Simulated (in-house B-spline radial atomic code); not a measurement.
**Tm³⁸⁺: excited configurations in jj coupling**

How much energy does it take to promote electrons of Tm³⁸⁺ to other shells? Each configuration is solved by itself and compared with the reference.

Program: in-house B-spline radial atomic code version 1. Level of theory: Dirac-Hartree-Fock, average of configuration, Fermi nucleus, basis-set limit. These are calculated values, not measurements, unless marked.

## (1) The atom as given

```
element       : thulium (Z = 69)
charge        : +38
electrons     : 31
configuration : 1s2 2s2 2p6 3s2 3p6 3d10 4s2 4p-1
Hamiltonian   : Dirac-Coulomb
nucleus       : Fermi, rms radius 5.226 fm
```

In configurations, a minus sign after the shell means j = l − 1/2 and a plus sign j = l + 1/2; the count of electrons follows.

Settings, as recorded:

```ini
Z = 69
electrons = 31.0
configuration = 1s2 2s2 2p6 3s2 3p6 3d10 4s2 4p-1
hamiltonian = dirac
method = hf
spin_polarised = False
nucleus = fermi
rms_radius = 5.2256
mass_number = 169
atomic_mass = 168.934218956
speed_of_light = 137.035999084
```

This reference run was done before. Its total energy is -12697.217862 hartree, and its levels are (the highest eight at most):

```
orbital  occupation  energy (eV)  <r> (bohr)
  2p3/2           4     -10394.2     0.07735
  3s1/2           2     -3939.82      0.2163
  3p1/2           2     -3724.60      0.2063
  3p3/2           4     -3502.77      0.2191
  3d3/2           4     -3149.73      0.1923
  3d5/2           6     -3101.22      0.1963
  4s1/2           2     -1842.82      0.4385
  4p1/2           1     -1763.01      0.4357
```

## (2) 1s2 2s2 2p6 3s2 3p6 3d10 4s2 4f+1

Changes to the settings of step 1:

```diff
@@ -2,3 +2,3 @@
 electrons = 31.0
-configuration = 1s2 2s2 2p6 3s2 3p6 3d10 4s2 4p-1
+configuration = 1s2 2s2 2p6 3s2 3p6 3d10 4s2 4f+1
 hamiltonian = dirac
```

Main fields of the result record, rounded:

```text
status: converged
scf [iteration, energy, orbital gradient]:
  - [1, -12582.7833656, 6.93]
  - [2, -12680.2293855, 1.17]
  - [3, -12682.7146076, 0.489]
  - [4, -12683.1497123, 0.204]
  - [5, -12683.2382501, 0.0338]
  - [6, -12683.2409038, 0.000182]
  - [7, -12683.2409039, 1.46e-05]
  - [8, -12683.2409039, 1.28e-07]
energy [hartree]: {"total": -12683.2409039, "kinetic": 14118.4575796, "nuclear": -29319.9845561, "coulomb": 2737.49511875, "exact_exchange": -219.209046076}
breit [hartree]: {"gaunt": 14.45838, "retardation": -1.489442, "frequency_dependence": -0.2255625}
qed [hartree]: {"self_energy": 10.74751, "uehling": -1.87271, "wichmann_kroll": 0.0667405}
recoil [hartree]: 0.0270587
total_with_corrections [hartree]: -12661.5289248
orbitals [hartree, bohr; first row names the columns]:
  - ["name", "occ", "eps", "<r>"]
  - ["1s1/2", 2.0, -2258.5279, 0.020006]
  - ["2s1/2", 2.0, -436.58998, 0.084058]
  - ["2p1/2", 2.0, -418.3867, 0.070015]
  - ["2p3/2", 4.0, -382.13344, 0.077322]
  - ["3s1/2", 2.0, -144.68484, 0.21625]
  - ["3p1/2", 2.0, -136.6977, 0.20635]
  - ["3p3/2", 4.0, -128.6563, 0.21903]
  - ["3d3/2", 4.0, -115.64498, 0.19219]
  - ["3d5/2", 6.0, -113.93716, 0.19627]
  - ["4s1/2", 2.0, -67.502834, 0.43899]
  - ["4f7/2", 1.0, -50.813192, 0.41434]
sum_r [bohr^k]: {"-1": 424.9461, "1": 5.617437, "2": 1.554518}
energy_minus_base [hartree]: 13.9769585
energy_minus_base_with_corrections [hartree]: 13.9027987
```

It took 0.33 s on 1 thread, shared host.

energy_minus_base is the energy less that of the reference run.

## (3) 1s2 2s2 2p6 3s2 3p-1 3p+4 3d10 4s2 4p+1 8g-1

Changes to the settings of step 2:

```diff
@@ -2,3 +2,3 @@
 electrons = 31.0
-configuration = 1s2 2s2 2p6 3s2 3p6 3d10 4s2 4f+1
+configuration = 1s2 2s2 2p6 3s2 3p-1 3p+4 3d10 4s2 4p+1 8g-1
 hamiltonian = dirac
```

From the record:

```text
status: converged
scf [iteration, energy, orbital gradient]:
  - [1, -12466.9025289, 7.06]
  - [2, -12567.1984594, 1.16]
  - [3, -12569.5181543, 0.489]
  - [4, -12569.9319619, 0.207]
  - [5, -12570.0181164, 0.0323]
  - [6, -12570.0205077, 0.00028]
  - [7, -12570.0205079, 1.49e-05]
  - [8, -12570.0205079, 1.8e-07]
energy [hartree]: {"total": -12570.0205079, "kinetic": 13985.1314366, "nuclear": -28965.5717666, "coulomb": 2621.06730551, "exact_exchange": -210.647483425}
breit [hartree]: {"gaunt": 14.23867, "retardation": -1.467487, "frequency_dependence": -0.2308811}
qed [hartree]: {"self_energy": 10.75204, "uehling": -1.872145, "wichmann_kroll": 0.0667095}
recoil [hartree]: 0.02709449
total_with_corrections [hartree]: -12548.5065019
orbitals [hartree, bohr; first row names the columns]:
  - ["name", "occ", "eps", "<r>"]
  - ["1s1/2", 2.0, -2263.4772, 0.020004]
  - ["2s1/2", 2.0, -440.8908, 0.084001]
  - ["2p1/2", 2.0, -422.56609, 0.070052]
  - ["2p3/2", 4.0, -386.53495, 0.077254]
  - ["3s1/2", 2.0, -147.76689, 0.21533]
  - ["3p1/2", 1.0, -140.31949, 0.20514]
  - ["3p3/2", 4.0, -131.97037, 0.21769]
  - ["3d3/2", 4.0, -118.9487, 0.19078]
  - ["3d5/2", 6.0, -117.45937, 0.19473]
  - ["4s1/2", 2.0, -69.599088, 0.43394]
  - ["4p3/2", 1.0, -64.078534, 0.44825]
  - ["8g7/2", 1.0, -12.030182, 2.1713]
sum_r [bohr^k]: {"-1": 419.8097, "1": 7.582607, "2": 6.850347}
energy_minus_base [hartree]: 127.197355
energy_minus_base_with_corrections [hartree]: 126.925222
```

It took 0.43 s on 1 thread, shared host.

## (4) Configuration 1s2 2s2 2p6 3s2 3p6 3d10 4s2 8s1

Changes to the settings of step 3:

```diff
@@ -2,3 +2,3 @@
 electrons = 31.0
-configuration = 1s2 2s2 2p6 3s2 3p-1 3p+4 3d10 4s2 4p+1 8g-1
+configuration = 1s2 2s2 2p6 3s2 3p6 3d10 4s2 8s1
 hamiltonian = dirac
```

From the record:

```text
status: converged
scf [iteration, energy, orbital gradient]:
  - [1, -12545.4795239, 6.94]
  - [2, -12643.6446219, 1.17]
  - [3, -12645.9283313, 0.487]
  - [4, -12646.3356647, 0.205]
  - [5, -12646.4205048, 0.0325]
  - [6, -12646.4228481, 0.000184]
  - [7, -12646.4228482, 1.08e-05]
  - [8, -12646.4228482, 1.55e-07]
energy [hartree]: {"total": -12646.4228482, "kinetic": 14082.8604689, "nuclear": -29190.837047, "coulomb": 2679.98072629, "exact_exchange": -218.426996404}
breit [hartree]: {"gaunt": 14.45663, "retardation": -1.486984, "frequency_dependence": -0.2255751}
qed [hartree]: {"self_energy": 10.75356, "uehling": -1.873694, "wichmann_kroll": 0.06677478}
recoil [hartree]: 0.02707783
total_with_corrections [hartree]: -12624.705057
orbitals [hartree, bohr; first row names the columns]:
  - ["name", "occ", "eps", "<r>"]
  - ["1s1/2", 2.0, -2260.4426, 0.020006]
  - ["2s1/2", 2.0, -438.55898, 0.08406]
  - ["2p1/2", 2.0, -420.34294, 0.070019]
  - ["2p3/2", 4.0, -384.09432, 0.077325]
  - ["3s1/2", 2.0, -146.59716, 0.21603]
  - ["3p1/2", 2.0, -138.62992, 0.20615]
  - ["3p3/2", 4.0, -130.54051, 0.21873]
  - ["3d3/2", 4.0, -117.59302, 0.19196]
  - ["3d5/2", 6.0, -115.82667, 0.19591]
  - ["4s1/2", 2.0, -68.936293, 0.43647]
  - ["8s1/2", 1.0, -13.981962, 2.0945]
sum_r [bohr^k]: {"-1": 423.0744, "1": 7.287404, "2": 6.240388}
energy_minus_base [hartree]: 50.7950143
energy_minus_base_with_corrections [hartree]: 50.7266665
```

Wall time 0.34 s (1 thread, shared host).

## (5) 1s2 2s2 2p6 3s2 3p-2 3p+3 3d10 4s2 4p+1 6d+1

Changes to the settings of step 4:

```diff
@@ -2,3 +2,3 @@
 electrons = 31.0
-configuration = 1s2 2s2 2p6 3s2 3p6 3d10 4s2 8s1
+configuration = 1s2 2s2 2p6 3s2 3p-2 3p+3 3d10 4s2 4p+1 6d+1
 hamiltonian = dirac
```

From the record:

```text
status: converged
scf [iteration, energy, orbital gradient]:
  - [1, -12487.1194137, 7.03]
  - [2, -12586.6252145, 1.22]
  - [3, -12589.0196788, 0.509]
  - [4, -12589.4452826, 0.214]
  - [5, -12589.5331289, 0.0341]
  - [6, -12589.5356674, 0.000324]
  - [7, -12589.5356676, 1.24e-05]
  - [8, -12589.5356676, 1.27e-07]
energy [hartree]: {"total": -12589.5356676, "kinetic": 14023.838048, "nuclear": -29042.8523873, "coulomb": 2640.71479515, "exact_exchange": -211.236123469}
breit [hartree]: {"gaunt": 14.3301, "retardation": -1.468825, "frequency_dependence": -0.219204}
qed [hartree]: {"self_energy": 10.7429, "uehling": -1.873767, "wichmann_kroll": 0.06677495}
recoil [hartree]: 0.02702271
total_with_corrections [hartree]: -12567.930671
orbitals [hartree, bohr; first row names the columns]:
  - ["name", "occ", "eps", "<r>"]
  - ["1s1/2", 2.0, -2262.4803, 0.020005]
  - ["2s1/2", 2.0, -440.13236, 0.084021]
  - ["2p1/2", 2.0, -422.02919, 0.069978]
  - ["2p3/2", 4.0, -385.65829, 0.077351]
  - ["3s1/2", 2.0, -147.2023, 0.21543]
  - ["3p1/2", 2.0, -139.52614, 0.20541]
  - ["3p3/2", 3.0, -131.47836, 0.21767]
  - ["3d3/2", 4.0, -118.61406, 0.19102]
  - ["3d5/2", 6.0, -116.71337, 0.19487]
  - ["4s1/2", 2.0, -69.17674, 0.43435]
  - ["4p3/2", 1.0, -63.618411, 0.44918]
  - ["6d5/2", 1.0, -23.539796, 1.1697]
sum_r [bohr^k]: {"-1": 420.9297, "1": 6.572929, "2": 3.05603}
energy_minus_base [hartree]: 107.682195
energy_minus_base_with_corrections [hartree]: 107.501053
```

Wall time 0.35 s (1 thread, shared host).

## (6) Configuration 1s2 2s2 2p6 3s2 3p6 3d10 4s1 4p-1 8d+1

Changes to the settings of step 5:

```diff
@@ -2,3 +2,3 @@
 electrons = 31.0
-configuration = 1s2 2s2 2p6 3s2 3p-2 3p+3 3d10 4s2 4p+1 6d+1
+configuration = 1s2 2s2 2p6 3s2 3p6 3d10 4s1 4p-1 8d+1
 hamiltonian = dirac
```

From the record:

```text
status: converged
scf [iteration, energy, orbital gradient]:
  - [1, -12541.4975596, 7.03]
  - [2, -12639.2861223, 1.28]
  - [3, -12641.8022343, 0.527]
  - [4, -12642.2430006, 0.222]
  - [5, -12642.3322365, 0.0355]
  - [6, -12642.3349927, 0.000265]
  - [7, -12642.3349928, 4.65e-06]
  - [8, -12642.3349928, 1.08e-07]
energy [hartree]: {"total": -12642.3349928, "kinetic": 14077.2114443, "nuclear": -29181.7131309, "coulomb": 2678.67521277, "exact_exchange": -216.50851903}
breit [hartree]: {"gaunt": 14.48753, "retardation": -1.492182, "frequency_dependence": -0.2255663}
qed [hartree]: {"self_energy": 10.70633, "uehling": -1.866047, "wichmann_kroll": 0.06651319}
recoil [hartree]: 0.02694353
total_with_corrections [hartree]: -12620.6314709
orbitals [hartree, bohr; first row names the columns]:
  - ["name", "occ", "eps", "<r>"]
  - ["1s1/2", 2.0, -2260.336, 0.020007]
  - ["2s1/2", 2.0, -438.47188, 0.084079]
  - ["2p1/2", 2.0, -420.33689, 0.070011]
  - ["2p3/2", 4.0, -384.03305, 0.077331]
  - ["3s1/2", 2.0, -146.52252, 0.21635]
  - ["3p1/2", 2.0, -138.68751, 0.2061]
  - ["3p3/2", 4.0, -130.51475, 0.21876]
  - ["3d3/2", 4.0, -117.5969, 0.19199]
  - ["3d5/2", 6.0, -115.81024, 0.19593]
  - ["4s1/2", 1.0, -69.174555, 0.43606]
  - ["4p1/2", 1.0, -66.016376, 0.43335]
  - ["8d5/2", 1.0, -12.827595, 2.2057]
sum_r [bohr^k]: {"-1": 422.9421, "1": 7.3961, "2": 6.804774}
energy_minus_base [hartree]: 54.8828696
energy_minus_base_with_corrections [hartree]: 54.8002526
```

Wall time 0.38 s (1 thread, shared host).

## (7) Configuration 1s2 2s2 2p6 3s2 3p6 3d10 4s2 4p+1

Changes to the settings of step 6:

```diff
@@ -2,3 +2,3 @@
 electrons = 31.0
-configuration = 1s2 2s2 2p6 3s2 3p6 3d10 4s1 4p-1 8d+1
+configuration = 1s2 2s2 2p6 3s2 3p6 3d10 4s2 4p+1
 hamiltonian = dirac
```

From the record:

```text
status: converged
scf [iteration, energy, orbital gradient]:
  - [1, -12594.9733886, 6.91]
  - [2, -12691.718837, 1.17]
  - [3, -12694.1798586, 0.491]
  - [4, -12694.6118217, 0.206]
  - [5, -12694.69972, 0.0335]
  - [6, -12694.7023792, 0.000215]
  - [7, -12694.7023793, 1.42e-05]
  - [8, -12694.7023793, 1.42e-07]
energy [hartree]: {"total": -12694.7023793, "kinetic": 14131.6246816, "nuclear": -29342.1142674, "coulomb": 2735.34518189, "exact_exchange": -219.557975341}
breit [hartree]: {"gaunt": 14.51218, "retardation": -1.498039, "frequency_dependence": -0.2286833}
qed [hartree]: {"self_energy": 10.75246, "uehling": -1.872628, "wichmann_kroll": 0.06673896}
recoil [hartree]: 0.02712365
total_with_corrections [hartree]: -12672.9432206
orbitals [hartree, bohr; first row names the columns]:
  - ["name", "occ", "eps", "<r>"]
  - ["1s1/2", 2.0, -2258.2604, 0.020007]
  - ["2s1/2", 2.0, -436.56794, 0.084079]
  - ["2p1/2", 2.0, -418.30637, 0.070036]
  - ["2p3/2", 4.0, -382.10716, 0.077339]
  - ["3s1/2", 2.0, -144.86513, 0.21624]
  - ["3p1/2", 2.0, -136.86899, 0.20639]
  - ["3p3/2", 4.0, -128.84166, 0.21898]
  - ["3d3/2", 4.0, -115.80822, 0.19227]
  - ["3d5/2", 6.0, -114.05967, 0.19623]
  - ["4s1/2", 2.0, -67.759465, 0.43852]
  - ["4p3/2", 1.0, -62.272355, 0.45381]
sum_r [bohr^k]: {"-1": 425.2668, "1": 5.65608, "2": 1.592988}
energy_minus_base [hartree]: 2.51548317
energy_minus_base_with_corrections [hartree]: 2.48850286
```

Wall time 0.29 s (1 thread, shared host).

## (8) The excitation energies

| net move | configuration | energy above the reference (eV) | with Breit, QED, recoil (eV) | largest <r> (bohr) |
| --- | --- | --- | --- | --- |
| 4p1/2 → 4p3/2 | 1s2 2s2 2p6 3s2 3p6 3d10 4s2 4p+1 | 68.450 | 67.716 | 0.454 |
| 4p1/2 → 4f7/2 | 1s2 2s2 2p6 3s2 3p6 3d10 4s2 4f+1 | 380.33 | 378.31 | 0.439 |
| 4p1/2 → 8s | 1s2 2s2 2p6 3s2 3p6 3d10 4s2 8s1 | 1382.20 | 1380.34 | 2.09 |
| 4s → 8d5/2 | 1s2 2s2 2p6 3s2 3p6 3d10 4s1 4p-1 8d+1 | 1493.44 | 1491.19 | 2.21 |
| 3p3/2, 4p1/2 → 4p3/2, 6d5/2 | 1s2 2s2 2p6 3s2 3p-2 3p+3 3d10 4s2 4p+1 6d+1 | 2930.18 | 2925.25 | 1.17 |
| 3p1/2, 4p1/2 → 4p3/2, 8g7/2 | 1s2 2s2 2p6 3s2 3p-1 3p+4 3d10 4s2 4p+1 8g-1 | 3461.22 | 3453.81 | 2.17 |

What this shows: The energies run from 68.450 eV (4p1/2 → 4p3/2) to 3461.22 eV (3p1/2, 4p1/2 → 4p3/2, 8g7/2). Koopmans' estimate of the ionisation threshold is 1763.01 eV; 2 configurations exceed it by over 2 % and could autoionise. Two partly filled shells share a symmetry and can mix in the average, which may lower the energy, for: 3p3/2, 4p1/2 → 4p3/2, 6d5/2. These are averages over configurations, without correlation, not spectroscopic levels.
